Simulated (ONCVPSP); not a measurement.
# Li, ONCV: a sweep of the radius of the p waves

Aim: generate and test one potential in full, then change the radius of the p waves and see what happens to hardness, ghosts and transferability.

The numbers are computed with ONCVPSP 4.0.1 (LDA (Perdew-Wang 92), scalar-relativistic, spin-unpolarised reference atom).

## 1. The atom and the settings

Typed settings, in words:

| Quantity | Value |
| --- | --- |
| element | lithium (Li, Z = 3) |
| type | optimised norm-conserving Vanderbilt (ONCV) |
| frozen core | none |
| valence charge | 3 |
| reference configuration | 1s2 2s1 |
| partial waves | 1s+2s: rc 1.20 bohr, ncon 4, nbas 8, qcut 7.5 1/bohr, 3 projectors, debl 1.8 Ha; p scattering state at 0.23 Ha: rc 1.00 bohr, ncon 3, nbas 6, qcut 9.2 1/bohr, 2 projectors, debl 3.4 Ha; d scattering state at 0.02 Ha: rc 1.30 bohr, ncon 5, nbas 9, qcut 6.8 1/bohr, 1 projector |
| local potential | polynomial inside 1.00 bohr (lpopt 3, dvloc0 0 Ha) |
| core correction | not asked for |

The outer shells as boxes (Hund's rule for the drawing; the calculation is spin-unpolarised):

```
1s [↑↓]
2s [↑ ]
```

An earlier all-electron run gives the scale for the radii.

All-electron outer shells of the reference configuration (LDA (PZ), scalar-relativistic, ld1.x):

```json
{"shell": "1s", "level (eV)": "-51.10", "outermost node (bohr)": "–", "outermost maximum (bohr)": "0.36"}
{"shell": "2s", "level (eV)": "-2.88", "outermost node (bohr)": "0.84", "outermost maximum (bohr)": "3.12"}
{"shell": "2p", "level (eV)": "-1.13", "outermost node (bohr)": "–", "outermost maximum (bohr)": "3.91"}
```

## 2. The first potential

The input, Li.dat:

```
# ATOM AND REFERENCE CONFIGURATION
# atsym  z   nc   nv     iexc    psfile
  Li 3.00    0    2  -001012      upf
#
#   n    l    f
    1    0    2.00
    2    0    1.00
#
# PSEUDOPOTENTIAL AND OPTIMIZATION
# lmax
    2
#
#   l,   rc,      ep,       ncon, nbas, qcut
    0    1.20    0.00    4    8    7.50
    1    1.00    0.23    3    6    9.20
    2    1.30    0.02    5    9    6.80
#
# LOCAL POTENTIAL
# lloc, lpopt,  rc(5),   dvloc0
    4    3    1.00    0.00
#
# VANDERBILT-KLEINMAN-BYLANDER PROJECTORs
# l, nproj, debl
    0    3    1.80
    1    2    3.40
    2    1    1.90
#
# MODEL CORE CHARGE
# icmod, fcfact, rcfact
    0    0.00    0.00
#
# LOG DERIVATIVE ANALYSIS
# epsh1, epsh2, depsh
   -3.00    5.00    0.02
#
# OUTPUT GRID
# rlmax, drl
    6.00    0.01
#
# TEST CONFIGURATIONS
# ncnf
    4
# nvcnf
#   n    l    f
    2
    1    0    2.00
    2    0    0.00
#
    2
    1    0    2.00
    2    0    0.50
#
    3
    1    0    2.00
    2    0    0.00
    2    1    1.00
#
    2
    1    0    1.00
    2    0    1.00
#
```

Command:

```console
$ oncvpsp.x < Li.dat > Li.out
```

What the program wrote to Li.out (without the consistency checks and plot data):

```text
ONCVPSP  (Optimized Norm-Conservinng Vanderbilt PSeudopotential)
scalar-relativistic version 4.0.1

#   n    l    f        energy (Ha)
    1    0    2.00    -1.8783780E+00
    2    0    1.00    -1.0560789E-01

Reference configufation results
  iterations    22
  all-electron total energy (Ha)   -7.33540059D+00

Begin loop to  construct optimized pseudo wave functions
and semi-local pseudopoentials for all angular momenta

   Wellstate for l =  0  n =  3
     eigenvalue =   1.6944
     asymptotic potential =   2.1944
     half-point radius =  2.9249

Calculating optimized projector #   1

 for l=   0

    Fraction of norm inside rc  0.936449
    Optimizing pswf for qcut=   7.50 a_B^-1,  ecut=  28.09 Ha
    Residual kinetic energy error=  8.62D-04 Ha

    Energy error per electron        Cutoff
         Ha          eV             Ha
         0.01000     0.27211       21.60
         0.00100     0.02721       27.65
         0.00010     0.00272      106.45
         0.00001     0.00027      130.85

Calculating optimized projector #   2

 for l=   0

    Fraction of norm inside rc  0.018867
    Optimizing pswf for qcut=   7.50 a_B^-1,  ecut=  28.09 Ha
    Residual kinetic energy error=  1.12D-04 Ha

    Energy error per electron        Cutoff
         Ha          eV             Ha
         0.01000     0.27211       12.94
         0.00100     0.02721       21.59
         0.00010     0.00272       28.68
         0.00001     0.00027       68.95

Calculating optimized projector #   3

 for l=   0

    Fraction of norm inside rc  0.092839
    Optimizing pswf for qcut=   7.50 a_B^-1,  ecut=  28.09 Ha
    Residual kinetic energy error=  1.30D-03 Ha

    Energy error per electron        Cutoff
         Ha          eV             Ha
         0.01000     0.27211       21.25
         0.00100     0.02721       29.04
         0.00010     0.00272       51.26
         0.00001     0.00027      135.02

   Wellstate for l =  1  n =  2
     eigenvalue =   0.2300
     asymptotic potential =   0.7300
     half-point radius =  3.1911

   Wellstate for l =  1  n =  4
     eigenvalue =   3.6300
     asymptotic potential =   4.1300
     half-point radius =  2.7662

Calculating optimized projector #   1

 for l=   1

    Fraction of norm inside rc  0.059067
    Optimizing pswf for qcut=   9.19 a_B^-1,  ecut=  42.22 Ha
    Residual kinetic energy error=  1.92D-06 Ha

    Energy error per electron        Cutoff
         Ha          eV             Ha
         0.01000     0.27211        5.89
         0.00100     0.02721       15.21
         0.00010     0.00272       26.30
         0.00001     0.00027       35.73

Calculating optimized projector #   2

 for l=   1

    Fraction of norm inside rc  0.097528
    Optimizing pswf for qcut=   9.19 a_B^-1,  ecut=  42.22 Ha
    Residual kinetic energy error=  3.12D-05 Ha

    Energy error per electron        Cutoff
         Ha          eV             Ha
         0.01000     0.27211       14.85
         0.00100     0.02721       26.71
         0.00010     0.00272       37.34
         0.00001     0.00027       48.69

   Wellstate for l =  2  n =  3
     eigenvalue =   0.0200
     asymptotic potential =   0.5200
     half-point radius = 63.4799

Calculating optimized projector #   1

 for l=   2

    Fraction of norm inside rc  0.000015
    Optimizing pswf for qcut=   6.81 a_B^-1,  ecut=  23.16 Ha
    Residual kinetic energy error=  1.30D-07 Ha

    Energy error per electron        Cutoff
         Ha          eV             Ha
         0.01000     0.27211        0.05
         0.00100     0.02721        0.26
         0.00010     0.00272        0.64
         0.00001     0.00027        1.44

Construct Vanderbilt / Kleinmman-Bylander projectors

B matrix Hermiticity error, ll=   0
   1   2    3.3131E-05
   1   3   -1.3373E-04
   2   3    1.6300E-05

  Orthonormal projector coefficients -2.1768E+01 -5.3692E+00 -1.9418E+00

B matrix Hermiticity error, ll=   1
   1   2   -4.6068E-05

  Orthonormal projector coefficients -2.5316E+00 -4.8541E-01

Pseudoatom total energy   -7.065455

Diagnostic tests using Vanderbilt-Kleinman-Bylander pseudopotentials
  1 or more projectors used as specified by nproj input data

   l    rcore       rmatch      e in        delta e   norm test  slope test

   0   1.2071562   1.2438081  -1.8783780   0.0000001   1.0000527   1.0000451
   0   1.2071562   1.2438081  -0.1056079   0.0000007   1.0000144   1.0000138
   0   1.2071562   1.2438081   1.6943921   0.0000226   1.0001095   1.0001095

   1   1.0028271   1.0332751   0.2300000  -0.0000298   1.0000533   1.0000533
   1   1.0028271   1.0332751   3.6300000   0.0000102   1.0001349   1.0001349

   2   1.3047798   1.3443958   0.0200000   0.0000089   1.0000005   1.0000005

 Testing for bound ghosts
   n   l    E NL Schr. Eq   E Basis Diag.   E Cutoff

   1   0       -1.878378       -1.878295    239.73
   2   0       -0.105607        0.219869    239.73

   2   1       -0.041393        0.463073    150.82

 Testing for highly-localized positive-energy ghosts
       l    <radius>/rc     E Basis Diag.   E Cutoff

Test configuration 0

   n   l     f        eae           eps        diff
   1   0  2.0000   -1.87837795   -1.87837788    6.61D-08
   2   0  1.0000   -0.10560789   -0.10560723    6.60D-07

    Total energies and differences
      AE_ref= -7.33540059D+00  AE_tst= -7.33540059D+00  dif=  0.00D+00
      PS_ref= -7.06545464D+00  PS_tst= -7.06545464D+00  dif= -3.55D-15
      PSP excitation error=  3.55D-15

Test configuration 1

   n   l     f        eae           eps        diff
   1   0  2.0000   -2.19013228   -2.18868366    1.45D-03

    Total energies and differences
      AE_ref= -7.33540059D+00  AE_tst= -7.14295257D+00  dif=  1.92D-01
      PS_ref= -7.06545464D+00  PS_tst= -6.87302074D+00  dif=  1.92D-01
      PSP excitation error=  1.41D-05

Test configuration 2

   n   l     f        eae           eps        diff
   1   0  2.0000   -2.02100373   -2.02043837    5.65D-04
   2   0  0.5000   -0.19545160   -0.19543941    1.22D-05

    Total energies and differences
      AE_ref= -7.33540059D+00  AE_tst= -7.26032484D+00  dif=  7.51D-02
      PS_ref= -7.06545464D+00  PS_tst= -6.99038118D+00  dif=  7.51D-02
      PSP excitation error=  2.29D-06

Test configuration 3

   n   l     f        eae           eps        diff
   1   0  2.0000   -1.93142801   -1.92948124    1.95D-03
   2   1  1.0000   -0.05812177   -0.05812314   -1.37D-06

    Total energies and differences
      AE_ref= -7.33540059D+00  AE_tst= -7.27098793D+00  dif=  6.44D-02
      PS_ref= -7.06545464D+00  PS_tst= -7.00106568D+00  dif=  6.44D-02
      PSP excitation error=  2.37D-05

Test configuration 4

   n   l     f        eae           eps        diff
   1   0  1.0000   -3.11111496   -2.99509867    1.16D-01
   2   0  1.0000   -0.45193442   -0.44775406    4.18D-03

    Total energies and differences
      AE_ref= -7.33540059D+00  AE_tst= -4.85889223D+00  dif=  2.48D+00
      PS_ref= -7.06545464D+00  PS_tst= -4.64041166D+00  dif=  2.43D+00
      PSP excitation error=  5.15D-02
```

Wall time 3.1 s (1 thread, shared host).

Partial waves on a coarse radial grid (AE all-electron, PS pseudo):

| r (bohr) | 1s AE | 1s PS |
| --- | --- | --- |
| 0.065 | 0.4899 | 0.2682 |
| 0.130 | 0.8096 | 0.5223 |
| 0.195 | 1.0064 | 0.7492 |
| 0.260 | 1.1157 | 0.9373 |
| 0.325 | 1.1632 | 1.0787 |
| 0.390 | 1.1680 | 1.1700 |
| 0.455 | 1.1436 | 1.2128 |
| 0.520 | 1.0997 | 1.2124 |
| 0.585 | 1.0433 | 1.1759 |
| 0.650 | 0.9798 | 1.1120 |
| 0.715 | 0.9127 | 1.0288 |
| 0.780 | 0.8446 | 0.9347 |
| 0.845 | 0.7773 | 0.8381 |
| 0.910 | 0.7122 | 0.7466 |
| 0.975 | 0.6501 | 0.6654 |
| 1.040 | 0.5915 | 0.5962 |
| 1.105 | 0.5366 | 0.5373 |
| 1.170 | 0.4857 | 0.4857 |
| 1.235 | 0.4387 | 0.4387 |
| 1.300 | 0.3955 | 0.3955 |
| 1.365 | 0.3561 | 0.3560 |
| 1.430 | 0.3201 | 0.3200 |
| 1.495 | 0.2874 | 0.2873 |
| 1.560 | 0.2577 | 0.2577 |
| 1.625 | 0.2309 | 0.2309 |
| 1.690 | 0.2067 | 0.2067 |

## 3. Transferability, from the output's test configurations

Energies count from the reference configuration 1s2 2s1; the error is all-electron less pseudo.

```csv
valence configuration,charge,ΔE all-electron (eV),error AE − PS (meV)
1s2 2s0,+1,5.237,+0.4
1s2 2s0.5,+0.5,2.043,+0.1
1s2 2s0 2p1,0,1.753,+0.6
1s1 2s1,+1,67.390,+1401
```

## 4. Scattering by logarithmic derivatives

Taken from the files of the generation run. The phase is arctan(r·R′/R) of the radial function R, unwrapped, with energies in Ha. A pole is an energy at which the radial function vanishes at the test radius. The pseudo phase is shifted by a multiple of π to meet the all-electron one at the reference energy. Levels narrower than the energy grid can be missing from the poles. The last column is the largest difference on the grid between −0.5 and +0.5 Ha.

```tsv
channel	radius (bohr)	reference (Ha)	poles AE	poles PS	window around the reference with phases within 0.05 rad (Ha)	largest difference near zero (rad)
s	1.22	-0.11	-1.47	-1.47	the whole range	0.000
p	1.01	0.23	none	none	the whole range	0.000
d	1.32	0.02	none	none	the whole range	0.000
```

Phases (rad) along the scan:

| E (Ha) | s AE | s PS | d AE | d PS |
| --- | --- | --- | --- | --- |
| -2.98 | 0.698 | 0.698 | 1.240 | 1.240 |
| -2.54 | 0.148 | 0.148 | 1.220 | 1.220 |
| -2.10 | -0.894 | -0.894 | 1.195 | 1.195 |
| -1.66 | -1.449 | -1.449 | 1.165 | 1.165 |
| -1.22 | -1.687 | -1.687 | 1.129 | 1.129 |
| -0.78 | -1.839 | -1.839 | 1.085 | 1.085 |
| -0.34 | -1.972 | -1.972 | 1.027 | 1.027 |
| 0.10 | -2.119 | -2.119 | 0.952 | 0.952 |
| 0.54 | -2.311 | -2.311 | 0.849 | 0.849 |
| 0.98 | -2.586 | -2.586 | 0.703 | 0.703 |
| 1.42 | -2.974 | -2.974 | 0.492 | 0.492 |
| 1.86 | -3.422 | -3.422 | 0.195 | 0.196 |
| 2.30 | -3.796 | -3.796 | -0.173 | -0.172 |
| 2.74 | -4.052 | -4.052 | -0.533 | -0.532 |
| 3.18 | -4.220 | -4.220 | -0.814 | -0.812 |
| 3.62 | -4.335 | -4.335 | -1.011 | -1.010 |
| 4.06 | -4.418 | -4.418 | -1.149 | -1.147 |
| 4.50 | -4.481 | -4.481 | -1.247 | -1.246 |
| 4.94 | -4.531 | -4.531 | -1.321 | -1.320 |

## 5. Plane-wave cutoff and ghosts

From the same output: the cutoffs (Ha) at which the residual kinetic energy of the hardest occupied pseudo-wave falls to 1 and 0.1 mHa per electron are 28 Ha and 106 Ha.

The program's own ghost test: no bound ghost flagged; no localised positive-energy state flagged.

Cutoff (Ha) at which the first wave of each channel reaches a given error (Ha per electron):

| error | s | p | d |
| --- | --- | --- | --- |
| 1.0e-02 | 21.6 | 5.9 | 0.0 |
| 3.2e-03 | 24.5 | 10.0 | 0.1 |
| 1.0e-03 | 27.6 | 15.2 | 0.3 |
| 3.2e-04 | 55.6 | 20.9 | 0.4 |
| 1.0e-04 | 106.5 | 26.3 | 0.6 |
| 3.2e-05 | 120.0 | 31.3 | 1.0 |
| 1.0e-05 | 130.9 | 35.7 | 1.4 |

## 6. Changed: radius of the p waves (bohr) = 0.72

Li.dat: that of step 2 with these lines changed.

```diff
@@ -14,3 +14,3 @@
     0    1.20    0.00    4    8    7.50
-    1    1.00    0.23    3    6    9.20
+    1    0.72    0.23    3    6    9.20
     2    1.30    0.02    5    9    6.80
@@ -19,3 +19,3 @@
 # lloc, lpopt,  rc(5),   dvloc0
-    4    3    1.00    0.00
+    4    3    0.72    0.00
 #
```

Command:

```console
$ oncvpsp.x < Li.dat > Li.out
```

The output, Li.out (without the consistency checks and plot data):

```text
ONCVPSP  (Optimized Norm-Conservinng Vanderbilt PSeudopotential)
scalar-relativistic version 4.0.1

[... all-electron levels as in step 2 ...]

Begin loop to  construct optimized pseudo wave functions
and semi-local pseudopoentials for all angular momenta

   Wellstate for l =  0  n =  3
     eigenvalue =   1.6944
     asymptotic potential =   2.1944
     half-point radius =  2.9249

Calculating optimized projector #   1

 for l=   0

    Fraction of norm inside rc  0.936449
    Optimizing pswf for qcut=   7.50 a_B^-1,  ecut=  28.09 Ha
    Residual kinetic energy error=  8.62D-04 Ha

    Energy error per electron        Cutoff
         Ha          eV             Ha
         0.01000     0.27211       21.60
         0.00100     0.02721       27.65
         0.00010     0.00272      106.45
         0.00001     0.00027      130.85

Calculating optimized projector #   2

 for l=   0

    Fraction of norm inside rc  0.018867
    Optimizing pswf for qcut=   7.50 a_B^-1,  ecut=  28.09 Ha
    Residual kinetic energy error=  1.12D-04 Ha

    Energy error per electron        Cutoff
         Ha          eV             Ha
         0.01000     0.27211       12.94
         0.00100     0.02721       21.59
         0.00010     0.00272       28.68
         0.00001     0.00027       68.95

Calculating optimized projector #   3

 for l=   0

    Fraction of norm inside rc  0.092839
    Optimizing pswf for qcut=   7.50 a_B^-1,  ecut=  28.09 Ha
    Residual kinetic energy error=  1.30D-03 Ha

    Energy error per electron        Cutoff
         Ha          eV             Ha
         0.01000     0.27211       21.25
         0.00100     0.02721       29.04
         0.00010     0.00272       51.26
         0.00001     0.00027      135.02

   Wellstate for l =  1  n =  2
     eigenvalue =   0.2300
     asymptotic potential =   0.7300
     half-point radius =  3.3104

   Wellstate for l =  1  n =  4
     eigenvalue =   3.6300
     asymptotic potential =   4.1300
     half-point radius =  2.7126

Calculating optimized projector #   1

 for l=   1

    Fraction of norm inside rc  0.017377
    Optimizing pswf for qcut=   9.23 a_B^-1,  ecut=  42.59 Ha
    Residual kinetic energy error=  3.17D-05 Ha

    Energy error per electron        Cutoff
         Ha          eV             Ha
         0.01000     0.27211        5.93
         0.00100     0.02721       17.12
         0.00010     0.00272       33.61
         0.00001     0.00027       81.61

Calculating optimized projector #   2

 for l=   1

    Fraction of norm inside rc  0.047936
    Optimizing pswf for qcut=   9.23 a_B^-1,  ecut=  42.59 Ha
    Residual kinetic energy error=  2.23D-04 Ha

    Energy error per electron        Cutoff
         Ha          eV             Ha
         0.01000     0.27211       15.17
         0.00100     0.02721       31.52
         0.00010     0.00272       48.28
         0.00001     0.00027      110.37

   Wellstate for l =  2  n =  3
     eigenvalue =   0.0200
     asymptotic potential =   0.5200
     half-point radius = 63.4799

Calculating optimized projector #   1

 for l=   2

    Fraction of norm inside rc  0.000015
    Optimizing pswf for qcut=   6.81 a_B^-1,  ecut=  23.16 Ha
    Residual kinetic energy error=  1.30D-07 Ha

    Energy error per electron        Cutoff
         Ha          eV             Ha
         0.01000     0.27211        0.05
         0.00100     0.02721        0.26
         0.00010     0.00272        0.64
         0.00001     0.00027        1.44

Construct Vanderbilt / Kleinmman-Bylander projectors

B matrix Hermiticity error, ll=   0
   1   2    3.3131E-05
   1   3   -1.3373E-04
   2   3    1.6300E-05

  Orthonormal projector coefficients -2.8847E+01 -4.2769E+00 -1.8125E+00

B matrix Hermiticity error, ll=   1
   1   2   -2.1999E-05

  Orthonormal projector coefficients -6.7546E+00 -1.5533E+00

Pseudoatom total energy   -7.065464

Diagnostic tests using Vanderbilt-Kleinman-Bylander pseudopotentials
  1 or more projectors used as specified by nproj input data

   l    rcore       rmatch      e in        delta e   norm test  slope test

   0   1.2071562   1.2438081  -1.8783780  -0.0000000   1.0000535   1.0000457
   0   1.2071562   1.2438081  -0.1056079   0.0000006   1.0000139   1.0000138
   0   1.2071562   1.2438081   1.6943921   0.0000209   1.0001123   1.0001123

   1   0.7216675   0.7435789   0.2300000  -0.0001444   1.0000867   1.0000867
   1   0.7216675   0.7435789   3.6300000  -0.0000840   1.0001344   1.0001344

   2   1.3047798   1.3443958   0.0200000   0.0000089   1.0000005   1.0000005

 Testing for bound ghosts
   n   l    E NL Schr. Eq   E Basis Diag.   E Cutoff

   1   0       -1.878378       -1.878296    239.73
   2   0       -0.105607        0.219869    239.73

   2   1       -0.041393        1.099350    290.66

 Testing for highly-localized positive-energy ghosts
       l    <radius>/rc     E Basis Diag.   E Cutoff

Test configuration 0

   n   l     f        eae           eps        diff
   1   0  2.0000   -1.87837795   -1.87837798   -2.66D-08
   2   0  1.0000   -0.10560789   -0.10560725    6.42D-07

    Total energies and differences
      AE_ref= -7.33540059D+00  AE_tst= -7.33540059D+00  dif=  0.00D+00
      PS_ref= -7.06546380D+00  PS_tst= -7.06546380D+00  dif=  6.22D-15
      PSP excitation error= -6.22D-15

Test configuration 1

   n   l     f        eae           eps        diff
   1   0  2.0000   -2.19013228   -2.18868312    1.45D-03

    Total energies and differences
      AE_ref= -7.33540059D+00  AE_tst= -7.14295257D+00  dif=  1.92D-01
      PS_ref= -7.06546380D+00  PS_tst= -6.87302988D+00  dif=  1.92D-01
      PSP excitation error=  1.41D-05

Test configuration 2

   n   l     f        eae           eps        diff
   1   0  2.0000   -2.02100373   -2.02043822    5.66D-04
   2   0  0.5000   -0.19545160   -0.19543943    1.22D-05

    Total energies and differences
      AE_ref= -7.33540059D+00  AE_tst= -7.26032484D+00  dif=  7.51D-02
      PS_ref= -7.06546380D+00  PS_tst= -6.99039033D+00  dif=  7.51D-02
      PSP excitation error=  2.28D-06

Test configuration 3

   n   l     f        eae           eps        diff
   1   0  2.0000   -1.93142801   -1.92947122    1.96D-03
   2   1  1.0000   -0.05812177   -0.05812315   -1.38D-06

    Total energies and differences
      AE_ref= -7.33540059D+00  AE_tst= -7.27098793D+00  dif=  6.44D-02
      PS_ref= -7.06546380D+00  PS_tst= -7.00107472D+00  dif=  6.44D-02
      PSP excitation error=  2.36D-05

Test configuration 4

   n   l     f        eae           eps        diff
   1   0  1.0000   -3.11111496   -2.99505817    1.16D-01
   2   0  1.0000   -0.45193442   -0.44775641    4.18D-03

    Total energies and differences
      AE_ref= -7.33540059D+00  AE_tst= -4.85889223D+00  dif=  2.48D+00
      PS_ref= -7.06546380D+00  PS_tst= -4.64044170D+00  dif=  2.43D+00
      PSP excitation error=  5.15D-02
```

It took 3.2 s on 1 thread, shared host.

Energies count from the reference configuration 1s2 2s1; the error is all-electron less pseudo.

| valence configuration | charge | ΔE all-electron (eV) | error AE − PS (meV) |
| --- | --- | --- | --- |
| 1s2 2s0 | +1 | 5.237 | +0.4 |
| 1s2 2s0.5 | +0.5 | 2.043 | +0.1 |
| 1s2 2s0 2p1 | 0 | 1.753 | +0.6 |
| 1s1 2s1 | +1 | 67.390 | +1401 |

With this change the loose cutoff stays at 28 Ha, the largest test error stays at +1401 meV and there is no bound ghost.

[end of part 1 of 2]
